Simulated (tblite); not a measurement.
# CH7Ge2O: the cost of one run

Computed with tblite 0.8.0 and PySCF 2.14.0; each step states its level. No surroundings beyond the atoms listed, unless a continuum is named. Atoms count from 0, parts from 1.

### 1 Starting point

11 atoms, charge 0, multiplicity 2; geometry: distance geometry start.

### 2 Geometry optimisation with GFN2-xTB

What the job is given:

```
{"job": {"kind": "relax", "xc": "GFN2-xTB", "basis": "xTB"}, "charge": 0, "multiplicity": 2}
Ge    -0.105303     0.196364     1.293857
C     -1.542678    -0.319351     0.114352
Ge     2.097432    -0.431761     0.607550
O     -0.434838     0.064405     3.125360
H     -2.299841    -0.793653     0.682222
H     -1.197697    -1.019558    -0.583416
H     -1.903461     0.505965    -0.391040
H      2.057362    -0.895502    -0.847518
H      2.618622    -1.524070     1.456051
H      3.027142     0.770950     0.673868
H     -0.114693    -0.646786     3.709195
```

With the program's defaults for keys left out, this is: GFN2-xTB geometry optimisation, gas phase.

On the command line:

```console
$ OMP_NUM_THREADS=1 python cluster_run.py task.json out
```

The driver reads the jobs from task.json and runs them one after another.

**Question.** How long does this first job take on 1 thread of Arm Neoverse V2, shared host?

About 1.2 s.
